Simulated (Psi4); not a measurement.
**ICl (iodine monochloride) at B2PLYP/def2-TZVP (core potential, density fitting for correlation)**

What is the vertical singlet–triplet gap of ICl (iodine monochloride) at B2PLYP/def2-TZVP (core potential, density fitting for correlation)? 

The calculation is run with Psi4 1.11.

4 further runs of the same task are left out: 4 that didn't finish.

### 1 The structure to begin with

ICl: 2 atoms, total charge 0, spin state singlet. As SMILES, `ClI`. Geometry: relaxed at PBE0-D4/def2-TZVP.

Bond lengths: Cl1–I2 2.312 Å.

### 2 The energy at B2PLYP/def2-TZVP (core potential, density fitting for correlation)

calc.dat

```
memory 2200 MB

molecule {
  Cl
  I 1 r2

  r2 = 2.31168
  units angstrom
  symmetry c1
}

set reference rks
set puream true
set e_convergence 1e-09
set d_convergence 1e-08
set scf_type pk
set dft_radial_points 99
set dft_spherical_points 590
set num_frozen_docc 9

e_tot = energy("b2plyp/def2-TZVP")
```

The run is started by

```console
$ psi4 -i calc.dat -o calc.out -n 1
```

calc.out, shortened:

```text
[...]
    !!!  WARNING: ECP capability is in beta. Please check occupations closely.  !!!
[...]
  Running in c1 symmetry.
[...]
  Nuclear repulsion =   97.288688112000841
[...]
  Multiplicity = 1
[...]
  Nalpha       = 21
  Nbeta        = 21
[...]
    Number of basis functions: 87
[...]
   @RKS iter   1:  -757.27216760783824   -2.48208e+00   7.24751e-03 DIIS/ADIIS
[...]
   @RKS iter  11:  -757.40375221445447   -1.13687e-13   2.19497e-09 DIIS
[...]
    Orbital Energies [Eh]
    ---------------------
    Doubly Occupied:
       1A   -102.935413     2A     -9.939456     3A     -7.579710
       4A     -7.572659     5A     -7.572659     6A     -7.260539
       7A     -5.218692     8A     -5.201075     9A     -5.201075
      10A     -2.120557    11A     -2.114194    12A     -2.114194
      13A     -2.097772    14A     -2.097771    15A     -0.966929
      16A     -0.779440    17A     -0.468558    18A     -0.428128
      19A     -0.428128    20A     -0.322389    21A     -0.322389
[...]
  @RKS Final Energy:  -757.40375221445447
   => Energetics <=
    Nuclear Repulsion Energy =             97.2886881120008411
    One-Electron Energy =               -1346.7813538057730511
    Two-Electron Energy =                 516.2355556258125944
    DFT Exchange-Correlation Energy =     -24.1466421464947985
    Empirical Dispersion Energy =           0.0000000000000000
    VV10 Nonlocal Energy =                  0.0000000000000000
    Total Energy =                       -757.4037522144544710
[...]
 Multipole Moments:
 ------------------------------------------------------------------------------------
     Multipole            Electronic (a.u.)      Nuclear  (a.u.)        Total (a.u.)
 ------------------------------------------------------------------------------------
 L = 1.  Multiply by 2.5417464519 to convert [e a0] to [Debye]
 Dipole X            :          0.0000000            0.0000000            0.0000000
 Dipole Y            :         -0.0000000            0.0000000           -0.0000000
 Dipole Z            :         35.1096916          -34.6282319            0.4814597
 Magnitude           :                                                    0.4814597
[...]
```

Wall time 3.6 s (1 thread of AMD EPYC 9R45 (Zen 5), shared host); peak memory 0.54 GiB.

### 3 The triplet at the same level

cli_ase.py

```python
import numpy as np
from ase.calculators.psi4 import Psi4
from ase import Atoms

a = Atoms(['Cl', 'I'], positions=[
    [0.000000, 0.000000, -0.002580],
    [0.000000, 0.000000, 2.309100],
])
calc = Psi4(atoms=a, method='b2plyp', basis='def2-TZVP', memory='2200MB', num_threads=1, charge=0, multiplicity=3, label='calc', reference='uks')
calc.psi4.set_options({'puream': True, 'e_convergence': 1e-09, 'd_convergence': 1e-08, 'scf_type': 'pk', 'dft_radial_points': 99, 'dft_spherical_points': 590, 'num_frozen_docc': 9, 'maxiter': 100})
a.calc = calc

print(f'energy: {a.get_potential_energy():.6f} eV')
```

The run is started by

```console
$ python cli_ase.py
```

calc.dat, shortened:

```text
[...]
    !!!  WARNING: ECP capability is in beta. Please check occupations closely.  !!!
[...]
  Running in c1 symmetry.
[...]
  Nuclear repulsion =   97.288688112000784
[...]
  Multiplicity = 3
[...]
  Nalpha       = 22
  Nbeta        = 20
[...]
    Number of basis functions: 87
[...]
   @UKS iter   1:  -757.18437636691101   -2.39424e+00   7.34477e-03 DIIS/ADIIS
[...]
   @UKS iter  13:  -757.32349910818004   -5.03633e-11   9.58569e-09 DIIS
[...]
   @S^2 Observed:                2.010349913E+00
[...]
    Orbital Energies [Eh]
    ---------------------
    Alpha Occupied:
       1A   -102.906007     2A     -9.912920     3A     -7.555326
       4A     -7.550890     5A     -7.544388     6A     -7.275789
       7A     -5.229628     8A     -5.224307     9A     -5.212229
      10A     -2.133054    11A     -2.131617    12A     -2.121929
      13A     -2.117667    14A     -2.115883    15A     -0.974556
      16A     -0.820645    17A     -0.500863    18A     -0.447713
      19A     -0.423727    20A     -0.365723    21A     -0.334378
      22A     -0.243266
    Alpha Virtual:
      23A      0.168503    24A      0.176377    25A      0.189321
[...]
  @UKS Final Energy:  -757.32349910818004
   => Energetics <=
    Nuclear Repulsion Energy =             97.2886881120007843
    One-Electron Energy =               -1346.8502969519049657
    Two-Electron Energy =                 516.3953516659655634
    DFT Exchange-Correlation Energy =     -24.1572419342413447
    Empirical Dispersion Energy =           0.0000000000000000
    VV10 Nonlocal Energy =                  0.0000000000000000
    Total Energy =                       -757.3234991081800445
[...]
 Multipole Moments:
 ------------------------------------------------------------------------------------
     Multipole            Electronic (a.u.)      Nuclear  (a.u.)        Total (a.u.)
 ------------------------------------------------------------------------------------
 L = 1.  Multiply by 2.5417464519 to convert [e a0] to [Debye]
 Dipole X            :         -0.0000000            0.0000000           -0.0000000
 Dipole Y            :         -0.0000000            0.0000000           -0.0000000
 Dipole Z            :         35.2945736          -34.6282319            0.6663417
 Magnitude           :                                                    0.6663417
[...]
```

On the terminal:

```text
energy: -20613.609647 eV
```

Wall time 5.1 s (1 thread of AMD EPYC 9R45 (Zen 5), shared host); peak memory 0.55 GiB.

### 4 Results

Level: B2PLYP/def2-TZVP (core potential, density fitting for correlation), 9 core orbitals frozen.

| quantity | value |
| --- | --- |
| singlet: total energy | -757.61848 Eh |
| singlet: HOMO energy (SCF part's orbitals) | -8.77 eV |
| singlet: LUMO energy (SCF part's orbitals) | -2.11 eV |
| singlet: HOMO–LUMO gap (SCF part's orbitals) | 6.66 eV |
| triplet: total energy | -757.53619 Eh |
| triplet: HOMO energy (SCF part's orbitals) (highest over α and β) | -6.62 eV |
| triplet: LUMO energy (SCF part's orbitals) (lowest over α and β) | -4.32 eV |
| triplet: ⟨S²⟩ | 2.010 |
| vertical energy of the triplet above the singlet | 2.239 eV |

What this shows: At this shape the triplet lies 2.24 eV (216 kJ/mol) above the singlet.
